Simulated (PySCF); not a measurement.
# AlAsH₈OSi: core binding energies at several levels of theory, part 2 of 3

PySCF 2.14.0. Atoms count from 0. Earlier steps stand in the parts before.

## 6. Core-electron binding energies: PBE, X2C

Job settings and geometry (Å):

```
{"job": {"kind": "xps", "xc": "PBE"}, "charge": 0, "multiplicity": 1}
Si     2.288923    -0.085236     0.776379
O      1.092870    -0.168131    -0.335016
Al    -0.145010    -0.320008    -1.524748
As    -2.154836     0.279532     0.141023
H      2.813451    -1.446097     1.115426
H      1.778387     0.534660     2.043452
H      3.432157     0.746684     0.285969
H     -0.339584     0.897916    -2.532521
H     -0.626038    -1.794465    -1.890777
H     -2.172047     1.622559     0.832760
H     -3.600529     0.274235    -0.299402
H     -2.328541    -0.569919     1.378405
```

Level: delta-SCF UKS PBE, pcX-2 on the ionised atom, pcseg-1 elsewhere, spin-free X2C.

Standard output:

```text
ground state, core basis on atom 0 (Si), 159 functions
  cycle   1  E = -2867.34967193  |g| = 8.71e-01
  cycle   2  E = -2865.92066024  |g| = 2.58e+00
  cycle   3  E = -2867.49440756  |g| = 1.45e-01
  cycle   4  E = -2867.50001153  |g| = 8.50e-02
  cycle   5  E = -2867.50242575  |g| = 1.69e-02
  cycle   6  E = -2867.50251527  |g| = 3.59e-03
  cycle   7  E = -2867.50251978  |g| = 9.82e-04
  cycle   8  E = -2867.50252237  |g| = 2.28e-04
  E(ground) = -2867.50475725 Eh
hole in Si 1s of atom 0
  cycle   1  E = -2798.67770665  |g| = 4.41e+00
  cycle   2  E = -2797.07534470  |g| = 2.63e+00
  cycle   3  E = -2792.30433135  |g| = 2.48e+00
  cycle   4  E = -2799.62295418  |g| = 4.99e-01
  cycle   5  E = -2799.66387197  |g| = 4.75e-01
  cycle   6  E = -2799.73577507  |g| = 1.87e-01
  cycle   7  E = -2799.75428921  |g| = 2.55e-02
  cycle   8  E = -2799.75477011  |g| = 7.51e-03
  cycle   9  E = -2799.75480771  |g| = 2.05e-03
  cycle  10  E = -2799.75480941  |g| = 4.22e-04
  E(ion) = -2799.75719352 Eh   <S^2> = 0.7513   hole on atom = 1.000   binding energy = 1843.505 eV
hole in Si 2p of atom 0
  cycle   1  E = -2863.26687161  |g| = 1.23e+00
  cycle   2  E = -2861.62982110  |g| = 1.61e+00
  cycle   3  E = -2863.35198114  |g| = 5.53e-01
  cycle   4  E = -2863.57321807  |g| = 1.63e-01
  cycle   5  E = -2863.57052654  |g| = 2.23e-01
  cycle   6  E = -2863.58893153  |g| = 3.55e-02
  cycle   7  E = -2863.58981638  |g| = 6.59e-03
  cycle   8  E = -2863.58984391  |g| = 2.47e-03
  cycle   9  E = -2863.58984379  |g| = 2.85e-04
  E(ion) = -2863.59222736 Eh   <S^2> = 0.7513   hole on atom = 1.002   binding energy = 106.465 eV
  2p3/2 = 106.228 eV   2p1/2 = 106.852 eV
ground state, core basis on atom 1 (O), 148 functions
  cycle   1  E = -2867.46152674  |g| = 1.17e-01
  cycle   2  E = -2867.46011657  |g| = 9.74e-02
  cycle   3  E = -2867.46025383  |g| = 9.70e-02
  cycle   4  E = -2867.46191665  |g| = 6.07e-03
  cycle   5  E = -2867.46193008  |g| = 6.57e-04
  cycle   6  E = -2867.46193027  |g| = 1.47e-04
  E(ground) = -2867.46472017 Eh
hole in O 1s of atom 1
  cycle   1  E = -2846.93075694  |g| = 2.26e+00
  cycle   2  E = -2846.19908822  |g| = 2.43e+00
  cycle   3  E = -2847.71878369  |g| = 3.93e-01
  cycle   4  E = -2847.76587738  |g| = 1.12e-01
  cycle   5  E = -2847.77256183  |g| = 2.58e-02
  cycle   6  E = -2847.77317563  |g| = 5.30e-03
  cycle   7  E = -2847.77318645  |g| = 9.97e-04
  cycle   8  E = -2847.77319000  |g| = 2.50e-04
  E(ion) = -2847.77636628 Eh   <S^2> = 0.7564   hole on atom = 1.000   binding energy = 535.747 eV
ground state, core basis on atom 2 (Al), 159 functions
  cycle   1  E = -2867.47433896  |g| = 2.37e-01
  cycle   2  E = -2867.47094943  |g| = 1.57e-01
  cycle   3  E = -2867.46867002  |g| = 1.86e-01
  cycle   4  E = -2867.47529344  |g| = 1.72e-02
  cycle   5  E = -2867.47534642  |g| = 1.64e-03
  cycle   6  E = -2867.47534724  |g| = 5.23e-04
  cycle   7  E = -2867.47534805  |g| = 1.16e-04
  E(ground) = -2867.47796588 Eh
hole in Al 1s of atom 2
  cycle   1  E = -2808.98795786  |g| = 4.04e+00
  cycle   2  E = -2808.31050637  |g| = 2.41e+00
  cycle   3  E = -2809.43350827  |g| = 8.63e-01
  cycle   4  E = -2809.96546102  |g| = 2.75e-01
  cycle   5  E = -2810.01466425  |g| = 9.78e-02
  cycle   6  E = -2810.01819662  |g| = 7.27e-02
  cycle   7  E = -2810.02017893  |g| = 1.64e-02
  cycle   8  E = -2810.02031296  |g| = 4.01e-03
  cycle   9  E = -2810.02032295  |g| = 7.81e-04
  cycle  10  E = -2810.02032358  |g| = 1.55e-04
  E(ion) = -2810.02299557 Eh   <S^2> = 0.7514   hole on atom = 1.000   binding energy = 1563.429 eV
hole in Al 2p of atom 2
  cycle   1  E = -2864.26621586  |g| = 1.08e+00
  cycle   2  E = -2864.01928296  |g| = 1.10e+00
  cycle   3  E = -2864.50420139  |g| = 2.52e-01
  cycle   4  E = -2864.54246657  |g| = 1.50e-01
  cycle   5  E = -2864.54783362  |g| = 8.99e-02
  cycle   6  E = -2864.55177829  |g| = 7.17e-03
  cycle   7  E = -2864.55181381  |g| = 1.60e-03
  cycle   8  E = -2864.55181580  |g| = 4.51e-04
  E(ion) = -2864.55449174 Eh   <S^2> = 0.7519   hole on atom = 1.003   binding energy = 79.552 eV
  2p3/2 = 79.272 eV   2p1/2 = 79.727 eV
```

It took 19 s on 1 thread of Arm Neoverse V1, shared host; peak memory 0.51 GiB.

The holes in one table. −ε is the ground-state orbital energy:

```tsv
hole	stands for	environment	ΔSCF (eV; 2p as the shell's mean)	−ε (eV)	⟨S²⟩
Si1s on Si0	Si0	silicon bonded to O, 3 H	1843.51	1783.5	0.751
Si2p on Si0	Si0	silicon bonded to O, 3 H	106.44	94.0	0.751
O1s on O1	O1	oxygen bonded to Al, Si	535.75	509.7	0.756
Al1s on Al2	Al2	aluminium bonded to As, O, 2 H	1563.43	1509.0	0.751
Al2p on Al2	Al2	aluminium bonded to As, O, 2 H	79.42	68.3	0.752
```

With the spin-orbit splitting: Si0 2p3/2 106.23, 2p1/2 106.85 eV; Al2 2p3/2 79.27, 2p1/2 79.73 eV. The table gives each 2p level as the mean over the whole 2p shell (two parts 2p3/2, one part 2p1/2), which differs a little from the single hole in the log.

## 7. Core holes by ΔSCF: HF, X2C

The job, as its differences from that of step 6:

```diff
@@ -1,2 +1,2 @@
-{"job": {"kind": "xps", "xc": "PBE"}, "charge": 0, "multiplicity": 1}
+{"job": {"kind": "xps", "xc": "HF"}, "charge": 0, "multiplicity": 1}
 Si     2.288923    -0.085236     0.776379
```

Level: delta-SCF UKS HF, pcX-2 on the ionised atom, pcseg-1 elsewhere, spin-free X2C.

Standard output:

```text
ground state, core basis on atom 0 (Si), 159 functions
  cycle   1  E = -2864.81252829  |g| = 6.14e-01
  cycle   2  E = -2864.88206674  |g| = 4.14e-01
  cycle   3  E = -2864.91552385  |g| = 6.00e-02
  cycle   4  E = -2864.91709478  |g| = 8.63e-03
  cycle   5  E = -2864.91713144  |g| = 2.15e-03
  cycle   6  E = -2864.91713436  |g| = 5.36e-04
  cycle   7  E = -2864.91713455  |g| = 1.22e-04
  E(ground) = -2864.91713455 Eh
hole in Si 1s of atom 0
  cycle   1  E = -2795.97235472  |g| = 4.31e+00
  cycle   2  E = -2796.91779948  |g| = 9.89e-01
  cycle   3  E = -2797.00531484  |g| = 9.55e-02
  cycle   4  E = -2797.00731622  |g| = 4.23e-02
  cycle   5  E = -2797.00798908  |g| = 7.17e-03
  cycle   6  E = -2797.00802756  |g| = 2.74e-03
  cycle   7  E = -2797.00804038  |g| = 1.43e-03
  cycle   8  E = -2797.00804608  |g| = 4.88e-04
  E(ion) = -2797.00804608 Eh   <S^2> = 0.7541   hole on atom = 1.000   binding energy = 1847.900 eV
hole in Si 2p of atom 0
  cycle   1  E = -2860.68853799  |g| = 1.20e+00
  cycle   2  E = -2860.97284830  |g| = 3.79e-01
  cycle   3  E = -2860.99615679  |g| = 4.02e-02
  cycle   4  E = -2860.99665139  |g| = 2.25e-02
  cycle   5  E = -2860.99687231  |g| = 5.94e-03
  cycle   6  E = -2860.99691362  |g| = 2.90e-03
  cycle   7  E = -2860.99692985  |g| = 1.10e-03
  cycle   8  E = -2860.99693250  |g| = 3.17e-04
  E(ion) = -2860.99693250 Eh   <S^2> = 0.7562   hole on atom = 1.002   binding energy = 106.674 eV
  2p3/2 = 106.471 eV   2p1/2 = 107.066 eV
ground state, core basis on atom 1 (O), 148 functions
  cycle   1  E = -2864.87805582  |g| = 3.78e-02
  cycle   2  E = -2864.87819918  |g| = 1.11e-02
  cycle   3  E = -2864.87821532  |g| = 6.13e-03
  cycle   4  E = -2864.87822149  |g| = 3.87e-04
  E(ground) = -2864.87822149 Eh
hole in O 1s of atom 1
  cycle   1  E = -2844.35044147  |g| = 2.21e+00
  cycle   2  E = -2844.89215207  |g| = 1.17e+00
  cycle   3  E = -2845.17906046  |g| = 9.43e-02
  cycle   4  E = -2845.18152181  |g| = 1.90e-02
  cycle   5  E = -2845.18185260  |g| = 8.25e-03
  cycle   6  E = -2845.18193122  |g| = 1.61e-03
  cycle   7  E = -2845.18193409  |g| = 3.82e-04
  E(ion) = -2845.18193409 Eh   <S^2> = 0.7678   hole on atom = 1.000   binding energy = 535.963 eV
ground state, core basis on atom 2 (Al), 159 functions
  cycle   1  E = -2864.88957180  |g| = 7.68e-02
  cycle   2  E = -2864.88994730  |g| = 3.37e-02
  cycle   3  E = -2864.89012673  |g| = 1.04e-02
  cycle   4  E = -2864.89014722  |g| = 5.69e-04
  cycle   5  E = -2864.89014737  |g| = 1.32e-04
  E(ground) = -2864.89014737 Eh
hole in Al 1s of atom 2
  cycle   1  E = -2806.31663403  |g| = 3.96e+00
  cycle   2  E = -2807.22639374  |g| = 9.51e-01
  cycle   3  E = -2807.30507194  |g| = 6.59e-02
  cycle   4  E = -2807.30598226  |g| = 2.10e-02
  cycle   5  E = -2807.30614627  |g| = 7.13e-03
  cycle   6  E = -2807.30617312  |g| = 2.04e-03
  cycle   7  E = -2807.30617942  |g| = 1.11e-03
  cycle   8  E = -2807.30618316  |g| = 4.28e-04
  E(ion) = -2807.30618316 Eh   <S^2> = 0.7538   hole on atom = 1.000   binding energy = 1566.939 eV
hole in Al 2p of atom 2
  cycle   1  E = -2861.70947380  |g| = 1.06e+00
  cycle   2  E = -2861.96150371  |g| = 3.25e-01
  cycle   3  E = -2861.97816584  |g| = 2.58e-02
  cycle   4  E = -2861.97846583  |g| = 1.04e-02
  cycle   5  E = -2861.97853169  |g| = 4.84e-03
  cycle   6  E = -2861.97855726  |g| = 2.20e-03
  cycle   7  E = -2861.97857030  |g| = 1.13e-03
  cycle   8  E = -2861.97857532  |g| = 2.46e-04
  E(ion) = -2861.97857532 Eh   <S^2> = 0.7566   hole on atom = 1.003   binding energy = 79.228 eV
  2p3/2 = 79.052 eV   2p1/2 = 79.454 eV
```

Run time: 28 s. Hardware: 1 thread of Arm Neoverse V1, shared host; peak memory 0.54 GiB.

The holes in one table. −ε is the ground-state orbital energy:

```tsv
hole	stands for	environment	ΔSCF (eV; 2p as the shell's mean)	−ε (eV)	⟨S²⟩
Si1s on Si0	Si0	silicon bonded to O, 3 H	1847.90	1876.1	0.754
Si2p on Si0	Si0	silicon bonded to O, 3 H	106.67	115.1	0.756
O1s on O1	O1	oxygen bonded to Al, Si	535.96	558.6	0.768
Al1s on Al2	Al2	aluminium bonded to As, O, 2 H	1566.94	1593.9	0.754
Al2p on Al2	Al2	aluminium bonded to As, O, 2 H	79.19	86.5	0.757
```

With the spin-orbit splitting: Si0 2p3/2 106.47, 2p1/2 107.07 eV; Al2 2p3/2 79.05, 2p1/2 79.45 eV. The table gives each 2p level as the mean over the whole 2p shell (two parts 2p3/2, one part 2p1/2), which differs a little from the single hole in the log.

## 8. X-ray photoelectron lines: SCAN, X2C

The job, as its differences from that of step 7:

```diff
@@ -1,2 +1,2 @@
-{"job": {"kind": "xps", "xc": "HF"}, "charge": 0, "multiplicity": 1}
+{"job": {"kind": "xps", "basis": "pcX-1"}, "charge": 0, "multiplicity": 1}
 Si     2.288923    -0.085236     0.776379
```

With the program's defaults for keys left out, this is: delta-SCF UKS SCAN, pcX-1 on the ionised atom, pcseg-1 elsewhere, spin-free X2C.

Standard output:

```text
ground state, core basis on atom 0 (Si), 139 functions
  cycle   1  E = -2868.32172819  |g| = 8.01e-01
  cycle   2  E = -2867.62894079  |g| = 1.96e+00
  cycle   3  E = -2868.44727831  |g| = 1.09e-01
  cycle   4  E = -2868.45049508  |g| = 4.36e-02
  cycle   5  E = -2868.45112452  |g| = 8.32e-03
  cycle   6  E = -2868.45114807  |g| = 1.60e-03
  cycle   7  E = -2868.45115127  |g| = 4.73e-04
  E(ground) = -2868.37555455 Eh
hole in Si 1s of atom 0
  cycle   1  E = -2799.52047718  |g| = 4.35e+00
  cycle   2  E = -2798.36177051  |g| = 2.29e+00
  cycle   3  E = -2795.44528980  |g| = 2.28e+00
  cycle   4  E = -2800.42792304  |g| = 5.24e-01
  cycle   5  E = -2800.46689958  |g| = 5.00e-01
  cycle   6  E = -2800.55779129  |g| = 1.01e-01
  cycle   7  E = -2800.56440259  |g| = 2.77e-02
  cycle   8  E = -2800.56487763  |g| = 9.58e-03
  cycle   9  E = -2800.56494411  |g| = 2.01e-03
  cycle  10  E = -2800.56494419  |g| = 4.19e-04
  E(ion) = -2800.49900954 Eh   <S^2> = 0.7521   hole on atom = 1.000   binding energy = 1847.015 eV
hole in Si 2p of atom 0
  cycle   1  E = -2864.17868194  |g| = 1.22e+00
  cycle   2  E = -2862.78740012  |g| = 1.38e+00
  cycle   3  E = -2864.25788307  |g| = 5.61e-01
  cycle   4  E = -2864.46706168  |g| = 1.85e-01
  cycle   5  E = -2864.47702237  |g| = 1.86e-01
  cycle   6  E = -2864.49041645  |g| = 2.73e-02
  cycle   7  E = -2864.49092362  |g| = 6.54e-03
  cycle   8  E = -2864.49095783  |g| = 2.42e-03
  cycle   9  E = -2864.49096025  |g| = 3.04e-04
  E(ion) = -2864.42812425 Eh   <S^2> = 0.7510   hole on atom = 1.003   binding energy = 107.415 eV
  2p3/2 = 107.169 eV   2p1/2 = 107.791 eV
ground state, core basis on atom 1 (O), 127 functions
  cycle   1  E = -2868.35474146  |g| = 4.72e-02
  cycle   2  E = -2868.35425720  |g| = 6.84e-02
  cycle   3  E = -2868.35514308  |g| = 1.71e-02
  cycle   4  E = -2868.35519608  |g| = 3.15e-03
  cycle   5  E = -2868.35519966  |g| = 4.00e-04
  E(ground) = -2868.31827663 Eh
hole in O 1s of atom 1
  cycle   1  E = -2847.79675724  |g| = 2.23e+00
  cycle   2  E = -2847.39792551  |g| = 2.14e+00
  cycle   3  E = -2848.58173574  |g| = 3.65e-01
  cycle   4  E = -2848.62091829  |g| = 6.19e-02
  cycle   5  E = -2848.62274369  |g| = 1.94e-02
  cycle   6  E = -2848.62306497  |g| = 5.45e-03
  cycle   7  E = -2848.62308798  |g| = 1.14e-03
  cycle   8  E = -2848.62308801  |g| = 5.70e-04
  cycle   9  E = -2848.62308556  |g| = 1.46e-04
  E(ion) = -2848.58845693 Eh   <S^2> = 0.7616   hole on atom = 1.000   binding energy = 536.876 eV
ground state, core basis on atom 2 (Al), 139 functions
  cycle   1  E = -2868.42817210  |g| = 1.63e-01
  cycle   2  E = -2868.42690813  |g| = 1.06e-01
  cycle   3  E = -2868.42696071  |g| = 9.70e-02
  cycle   4  E = -2868.42877220  |g| = 1.13e-02
  cycle   5  E = -2868.42878387  |g| = 6.45e-04
  cycle   6  E = -2868.42878404  |g| = 1.76e-04
  E(ground) = -2868.35881121 Eh
hole in Al 1s of atom 2
  cycle   1  E = -2809.85442588  |g| = 3.97e+00
  cycle   2  E = -2810.11316942  |g| = 1.92e+00
  cycle   3  E = -2810.67604428  |g| = 5.18e-01
  cycle   4  E = -2810.81868673  |g| = 2.78e-01
  cycle   5  E = -2810.84846268  |g| = 1.43e-01
  cycle   6  E = -2810.85757522  |g| = 1.86e-02
  cycle   7  E = -2810.85772765  |g| = 4.61e-03
  cycle   8  E = -2810.85774083  |g| = 1.60e-03
  cycle   9  E = -2810.85774675  |g| = 4.98e-04
  E(ion) = -2810.79185410 Eh   <S^2> = 0.7519   hole on atom = 1.000   binding energy = 1566.477 eV
hole in Al 2p of atom 2
  cycle   1  E = -2865.19043053  |g| = 1.07e+00
  cycle   2  E = -2865.17623001  |g| = 8.74e-01
  cycle   3  E = -2865.44898283  |g| = 1.75e-01
  cycle   4  E = -2865.46750939  |g| = 9.49e-02
  cycle   5  E = -2865.46959589  |g| = 6.10e-02
  cycle   6  E = -2865.47135906  |g| = 4.92e-03
  cycle   7  E = -2865.47136845  |g| = 1.40e-03
  cycle   8  E = -2865.47137408  |g| = 3.20e-04
  E(ion) = -2865.40879096 Eh   <S^2> = 0.7520   hole on atom = 1.003   binding energy = 80.274 eV
  2p3/2 = 79.877 eV   2p1/2 = 80.397 eV
```

It took 23 s on 1 thread of Arm Neoverse V1, shared host; peak memory 0.52 GiB.

Binding energies by hole, beside the orbital energy of the ground state; the difference holds orbital relaxation and, for a density functional, its self-interaction error:

```tsv
hole	stands for	environment	ΔSCF (eV; 2p as the shell's mean)	−ε (eV)	⟨S²⟩
Si1s on Si0	Si0	silicon bonded to O, 3 H	1847.01	1793.5	0.752
Si2p on Si0	Si0	silicon bonded to O, 3 H	107.38	96.3	0.751
O1s on O1	O1	oxygen bonded to Al, Si	536.88	515.4	0.762
Al1s on Al2	Al2	aluminium bonded to As, O, 2 H	1566.48	1517.8	0.752
Al2p on Al2	Al2	aluminium bonded to As, O, 2 H	80.05	70.4	0.752
```

With the spin-orbit splitting: Si0 2p3/2 107.17, 2p1/2 107.79 eV; Al2 2p3/2 79.88, 2p1/2 80.40 eV. The table gives each 2p level as the mean over the whole 2p shell (two parts 2p3/2, one part 2p1/2), which differs a little from the single hole in the log.

## 9. X-ray photoelectron lines: SCAN, X2C

The job, as its differences from that of step 8:

```diff
@@ -1,2 +1,2 @@
-{"job": {"kind": "xps", "basis": "pcX-1"}, "charge": 0, "multiplicity": 1}
+{"job": {"kind": "xps", "basis": "def2-TZVP"}, "charge": 0, "multiplicity": 1}
 Si     2.288923    -0.085236     0.776379
```

Level: delta-SCF UKS SCAN, def2-TZVP on the ionised atom, pcseg-1 elsewhere, spin-free X2C.

Standard output:

```text
ground state, core basis on atom 0 (Si), 136 functions
  cycle   1  E = -2868.27017686  |g| = 8.07e-01
  cycle   2  E = -2867.55522982  |g| = 1.98e+00
  cycle   3  E = -2868.39699772  |g| = 1.13e-01
  cycle   4  E = -2868.40039274  |g| = 4.22e-02
  cycle   5  E = -2868.40100303  |g| = 8.39e-03
  cycle   6  E = -2868.40102431  |g| = 1.84e-03
  cycle   7  E = -2868.40102509  |g| = 3.90e-04
  E(ground) = -2868.32626920 Eh
hole in Si 1s of atom 0
  cycle   1  E = -2799.45256609  |g| = 2.95e+00
  cycle   2  E = -2798.17601384  |g| = 1.96e+00
  cycle   3  E = -2799.22480961  |g| = 1.26e+00
  cycle   4  E = -2800.28952666  |g| = 4.15e-01
  cycle   5  E = -2800.31483798  |g| = 4.00e-01
  cycle   6  E = -2800.37676494  |g| = 4.88e-02
  cycle   7  E = -2800.37836049  |g| = 1.64e-02
  cycle   8  E = -2800.37853118  |g| = 4.66e-03
  cycle   9  E = -2800.37855035  |g| = 8.11e-04
  cycle  10  E = -2800.37854923  |g| = 2.50e-04
  E(ion) = -2800.31305312 Eh   <S^2> = 0.7519   hole on atom = 1.000   binding energy = 1850.734 eV
hole in Si 2p of atom 0
  cycle   1  E = -2864.12987302  |g| = 1.18e+00
  cycle   2  E = -2862.67421412  |g| = 1.37e+00
  cycle   3  E = -2864.21621514  |g| = 5.24e-01
  cycle   4  E = -2864.42184978  |g| = 1.44e-01
  cycle   5  E = -2864.42920929  |g| = 1.57e-01
  cycle   6  E = -2864.43852688  |g| = 3.37e-02
  cycle   7  E = -2864.43919564  |g| = 6.72e-03
  cycle   8  E = -2864.43922029  |g| = 2.31e-03
  cycle   9  E = -2864.43922594  |g| = 3.31e-04
  E(ion) = -2864.37824704 Eh   <S^2> = 0.7510   hole on atom = 1.003   binding energy = 107.431 eV
  2p3/2 = 107.192 eV   2p1/2 = 107.804 eV
ground state, core basis on atom 1 (O), 134 functions
  cycle   1  E = -2868.39966916  |g| = 8.38e-02
  cycle   2  E = -2868.39525549  |g| = 1.76e-01
  cycle   3  E = -2868.40089452  |g| = 7.13e-03
  cycle   4  E = -2868.40090393  |g| = 1.38e-03
  cycle   5  E = -2868.40090491  |g| = 3.10e-04
  E(ground) = -2868.36505421 Eh
hole in O 1s of atom 1
  cycle   1  E = -2847.83435258  |g| = 2.14e+00
  cycle   2  E = -2847.47425053  |g| = 1.91e+00
  cycle   3  E = -2848.57957731  |g| = 4.30e-01
  cycle   4  E = -2848.64281113  |g| = 7.25e-02
  cycle   5  E = -2848.64536841  |g| = 1.90e-02
  cycle   6  E = -2848.64567850  |g| = 4.12e-03
  cycle   7  E = -2848.64569580  |g| = 1.14e-03
  cycle   8  E = -2848.64569629  |g| = 5.09e-04
  cycle   9  E = -2848.64569532  |g| = 1.41e-04
  E(ion) = -2848.61210443 Eh   <S^2> = 0.7612   hole on atom = 1.000   binding energy = 537.505 eV
ground state, core basis on atom 2 (Al), 136 functions
  cycle   1  E = -2868.39089408  |g| = 1.23e-01
  cycle   2  E = -2868.38311072  |g| = 2.35e-01
  cycle   3  E = -2868.39351945  |g| = 1.42e-02
  cycle   4  E = -2868.39355691  |g| = 1.40e-03
  cycle   5  E = -2868.39355621  |g| = 8.22e-04
  cycle   6  E = -2868.39355952  |g| = 1.10e-04
  E(ground) = -2868.32478051 Eh
hole in Al 1s of atom 2
  cycle   1  E = -2809.80622664  |g| = 2.90e+00
  cycle   2  E = -2810.04566977  |g| = 1.62e+00
  cycle   3  E = -2810.58718316  |g| = 4.22e-01
  cycle   4  E = -2810.70462807  |g| = 2.02e-01
  cycle   5  E = -2810.71532640  |g| = 1.26e-01
  cycle   6  E = -2810.72296751  |g| = 1.02e-02
  cycle   7  E = -2810.72302487  |g| = 2.96e-03
  cycle   8  E = -2810.72303257  |g| = 1.13e-03
  cycle   9  E = -2810.72303278  |g| = 2.87e-04
  E(ion) = -2810.65817647 Eh   <S^2> = 0.7517   hole on atom = 1.000   binding energy = 1569.188 eV
hole in Al 2p of atom 2
  cycle   1  E = -2865.15496675  |g| = 1.05e+00
  cycle   2  E = -2865.14518274  |g| = 8.13e-01
  cycle   3  E = -2865.40371759  |g| = 1.91e-01
  cycle   4  E = -2865.42756298  |g| = 9.01e-02
  cycle   5  E = -2865.42963727  |g| = 5.03e-02
  cycle   6  E = -2865.43088969  |g| = 3.92e-03
  cycle   7  E = -2865.43089898  |g| = 1.28e-03
  cycle   8  E = -2865.43089864  |g| = 4.15e-04
  E(ion) = -2865.36983899 Eh   <S^2> = 0.7521   hole on atom = 1.004   binding energy = 80.408 eV
  2p3/2 = 80.017 eV   2p1/2 = 80.531 eV
```

Run time: 25 s. Hardware: 1 thread of Arm Neoverse V1, shared host; peak memory 0.52 GiB.

The holes in one table. −ε is the ground-state orbital energy:

```tsv
hole	stands for	environment	ΔSCF (eV; 2p as the shell's mean)	−ε (eV)	⟨S²⟩
Si1s on Si0	Si0	silicon bonded to O, 3 H	1850.73	1794.4	0.752
Si2p on Si0	Si0	silicon bonded to O, 3 H	107.40	96.3	0.751
O1s on O1	O1	oxygen bonded to Al, Si	537.51	515.6	0.761
Al1s on Al2	Al2	aluminium bonded to As, O, 2 H	1569.19	1518.5	0.752
Al2p on Al2	Al2	aluminium bonded to As, O, 2 H	80.19	70.4	0.752
```

With the spin-orbit splitting: Si0 2p3/2 107.19, 2p1/2 107.80 eV; Al2 2p3/2 80.02, 2p1/2 80.53 eV. The table gives each 2p level as the mean over the whole 2p shell (two parts 2p3/2, one part 2p1/2), which differs a little from the single hole in the log.

(Continued in part 3 of 3.)
